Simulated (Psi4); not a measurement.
# USVWN5/aug-cc-pVDZ run of BCl2O (SMILES [O]B(Cl)Cl)

What is the vertical ionisation energy of BCl2O at USVWN5/aug-cc-pVDZ? 

Program for the calculation: Psi4 1.11.

## (1) The system as given

The species is BCl2O (4 atoms), meant as a doublet with charge 0. As SMILES, `[O]B(Cl)Cl`. Geometry: relaxed at PBE0-D4/def2-TZVP.

Bond lengths: O1–B2 1.328 Å, B2–Cl3 1.744 Å, B2–Cl4 1.744 Å. Angles: O1–B2–Cl3 117.7°, O1–B2–Cl4 117.7°, Cl3–B2–Cl4 124.6°.

## (2) Energy and forces at USVWN5/aug-cc-pVDZ

File bcl2o.xyz:

```xyz
4
BCl2O
O      0.159300    -1.173100    -0.780100
B      0.021500    -0.075700    -0.045700
Cl    -1.514200     0.187800     0.737800
Cl     1.388900     1.000900     0.067700
```

File run.py:

```python
import psi4

psi4.set_memory(1600000000)
psi4.set_num_threads(1)
psi4.core.set_output_file('psi4.out', False)

with open('bcl2o.xyz') as f:
    atoms = ''.join(f.readlines()[2:])
molecule = psi4.geometry('0 2\n' + atoms + 'symmetry c1\nno_reorient\nno_com')

psi4.set_options({
    'basis': 'aug-cc-pVDZ',
    'reference': 'uks',
    'puream': True,
    'e_convergence': 1e-09,
    'd_convergence': 1e-08,
    'scf_type': 'pk',
    'dft_radial_points': 99,
    'dft_spherical_points': 590,
    'maxiter': 200,
})

e_tot, wfn = psi4.gradient('scf', dft_functional={"name": "SVWN5", "x_functionals": {"LDA_X": {}}, "c_functionals": {"LDA_C_VWN": {}}}, molecule=molecule, return_wfn=True)
psi4.oeprop(wfn, 'MAYER_INDICES', 'DIPOLE', 'MULLIKEN_CHARGES', title='SCF')
print('gradient / Eh bohr^-1')
print(e_tot.np.round(6))
print(f'energy = {wfn.energy():.10f} Eh')
```

Run with:

```console
$ python run.py
```

psi4.out:

```text
[...]
  Running in c1 symmetry.
[...]
  Nuclear repulsion =  171.614520346409535
[...]
  Multiplicity = 2
[...]
  Nalpha       = 24
  Nbeta        = 23
[...]
    Number of basis functions: 100
[...]
   @UKS iter   1: -1016.24745668582580    3.02617e-01   9.95360e-03 ADIIS/DIIS
[...]
   @UKS iter  15: -1016.78597138854616   -2.16005e-12   7.37979e-09 DIIS
[...]
   @S^2 Observed:                7.531457973E-01
[...]
    Orbital Energies [Eh]
    ---------------------
    Alpha Occupied:
       1A   -100.361696     2A   -100.361693     3A    -18.696117
       4A     -9.189625     5A     -9.189614     6A     -7.047140
       7A     -7.047132     8A     -7.040831     9A     -7.040827
      10A     -7.039491    11A     -7.039488    12A     -6.539651
      13A     -0.950203    14A     -0.817145    15A     -0.798628
      16A     -0.485886    17A     -0.453763    18A     -0.419716
      19A     -0.396174    20A     -0.347502    21A     -0.340555
      22A     -0.330264    23A     -0.321793    24A     -0.311579
    Alpha Virtual:
      25A     -0.066451    26A     -0.027235    27A      0.012837
[...]
  @UKS Final Energy: -1016.78597138854616
   => Energetics <=
    Nuclear Repulsion Energy =            171.6145203464095346
    One-Electron Energy =               -1747.8305561062047673
    Two-Electron Energy =                 624.7239970088626251
    DFT Exchange-Correlation Energy =     -65.2939326376136080
    Empirical Dispersion Energy =           0.0000000000000000
    VV10 Nonlocal Energy =                  0.0000000000000000
    Total Energy =                      -1016.7859713885461588
[...]
  -Total Gradient:
     Atom            X                  Y                   Z
    ------   -----------------  -----------------  -----------------
       1        0.001833872672    -0.014611627616    -0.009776850937
       2       -0.002384952284     0.018954548653     0.012683874411
       3        0.004679023217    -0.000943828890    -0.002473454372
       4       -0.004126961752    -0.003406915283    -0.000438800445
[...]
 Multipole Moments:
 ------------------------------------------------------------------------------------
     Multipole            Electronic (a.u.)      Nuclear  (a.u.)        Total (a.u.)
 ------------------------------------------------------------------------------------
 L = 1.  Multiply by 2.5417464519 to convert [e a0] to [Debye]
 Dipole X            :          1.3570025           -1.4138931           -0.0568906
 Dipole Y            :        -19.2846114           19.7374335            0.4528221
 Dipole Z            :        -13.3487140           13.6517595            0.3030455
 Magnitude           :                                                    0.5478330
[...]
  Mulliken Charges: (a.u.)
   Center  Symbol    Alpha    Beta     Spin     Total
       1     O     4.42425  3.67130  0.75295 -0.09555
       2     B     2.42355  2.50018 -0.07663  0.07627
       3    CL     8.57610  8.41425  0.16185  0.00965
       4    CL     8.57610  8.41427  0.16182  0.00963
   Total alpha = 24.00000, Total beta = 23.00000, Total charge = -0.00000
  Mayer Bond Indices:
  Total Bond Index:
  Irrep: 1 Size: 4 x 4
[...]
```

The script printed:

```text
Memory set to   1.490 GiB by Python driver.
  Threads set to 1 by Python driver.
gradient / Eh bohr^-1
[[ 0.001834 -0.014612 -0.009777]
 [-0.002385  0.018955  0.012684]
 [ 0.004679 -0.000944 -0.002473]
 [-0.004127 -0.003407 -0.000439]]
energy = -1016.7859713885 Eh
```

Run time: 38 s. Hardware: 1 thread of Intel Xeon 6975P-C (Granite Rapids), shared host; peak memory 0.63 GiB.

## (3) The singlet cation: a single-point energy at SVWN5/aug-cc-pVDZ

File calc.py:

```python
import psi4

psi4.set_memory(1600000000)
psi4.set_num_threads(1)
psi4.set_output_file('run.log', False)

m = psi4.geometry("""
1 1
O
B 1 1.327637
Cl 2 1.744041 1 117.69628
Cl 2 1.74405 1 117.69969 3 179.99788
units angstrom
symmetry c1
no_reorient
no_com
""")

psi4.set_options({
    'basis': 'aug-cc-pVDZ',
    'puream': True,
    'e_convergence': 1e-09,
    'd_convergence': 1e-08,
    'scf_type': 'pk',
    'dft_radial_points': 99,
    'dft_spherical_points': 590,
})

E = psi4.energy("scf", dft_functional={"name": "SVWN5", "x_functionals": {"LDA_X": {}}, "c_functionals": {"LDA_C_VWN": {}}}, molecule=m)
print(f'total energy {E:.8f} hartree = {E * 27.211386:.5f} eV')
```

Run with:

```console
$ python calc.py
```

run.log:

```text
[...]
  Running in c1 symmetry.
[...]
  Nuclear repulsion =  171.614502934072817
[...]
  Multiplicity = 1
[...]
  Nalpha       = 23
  Nbeta        = 23
[...]
    Number of basis functions: 100
[...]
   @RKS iter   1: -1015.73951589949309    8.10557e-01   1.01541e-02 ADIIS/DIIS
[...]
   @RKS iter  16: -1016.34736578480852   -4.09273e-12   3.21380e-09 DIIS
[...]
    Orbital Energies [Eh]
    ---------------------
    Doubly Occupied:
       1A   -100.646252     2A   -100.646248     3A    -18.970850
       4A     -9.469869     5A     -9.469859     6A     -7.328250
       7A     -7.328245     8A     -7.323655     9A     -7.323650
      10A     -7.317332    11A     -7.317328    12A     -6.794912
      13A     -1.196473    14A     -1.075464    15A     -1.058258
      16A     -0.734237    17A     -0.701863    18A     -0.664940
      19A     -0.638939    20A     -0.595524    21A     -0.591886
      22A     -0.576514    23A     -0.564527
[...]
  @RKS Final Energy: -1016.34736578480852
   => Energetics <=
    Nuclear Repulsion Energy =            171.6145029340728172
    One-Electron Energy =               -1735.2001048854936016
    Two-Electron Energy =                 612.1378733220226422
    DFT Exchange-Correlation Energy =     -64.8996371554103462
    Empirical Dispersion Energy =           0.0000000000000000
    VV10 Nonlocal Energy =                  0.0000000000000000
    Total Energy =                      -1016.3473657848085168
[...]
 Multipole Moments:
 ------------------------------------------------------------------------------------
     Multipole            Electronic (a.u.)      Nuclear  (a.u.)        Total (a.u.)
 ------------------------------------------------------------------------------------
 L = 1.  Multiply by 2.5417464519 to convert [e a0] to [Debye]
 Dipole X            :         -0.0000087            0.0000050           -0.0000037
 Dipole Y            :         -0.0000264           -0.0000035           -0.0000299
 Dipole Z            :          1.0528262           -0.4738019            0.5790243
 Magnitude           :                                                    0.5790243
[...]
```

Standard output:

```text
Memory set to   1.490 GiB by Python driver.
  Threads set to 1 by Python driver.
total energy -1016.34736578 hartree = -27656.22048 eV
```

Wall time 13 s (1 thread of Intel Xeon 6975P-C (Granite Rapids), shared host); peak memory 0.63 GiB.

## (4) What came out

Level: USVWN5/aug-cc-pVDZ.

| quantity | value |
| --- | --- |
| doublet BCl2O: total energy | -1016.78597 Eh |
| doublet BCl2O: dipole moment | 1.39 D |
| doublet BCl2O: HOMO energy (highest over α and β) | -8.34 eV |
| doublet BCl2O: LUMO energy (lowest over α and β) | -7.39 eV |
| doublet BCl2O: ⟨S²⟩ | 0.753 |
| doublet BCl2O: largest force on an atom | 1.179 eV/Å |
| singlet cation: total energy | -1016.34737 Eh |
| singlet cation: HOMO energy | -15.36 eV |
| singlet cation: LUMO energy | -15.29 eV |
| singlet cation: HOMO–LUMO gap | 0.08 eV |
| vertical ionisation energy (to the singlet cation) | 11.935 eV |

**Reading.** The vertical ionisation energy comes to 11.94 eV (275 kcal/mol). The largest force (doublet BCl2O) is 1.18 eV/Å: the shape isn't a stationary point for this species at this level. Only the singlet of the ionised species was computed; a triplet could lie lower. Mulliken charges (doublet BCl2O) run from -0.10 on O1 to +0.08 on B2; in a basis this large or diffuse they mean little.
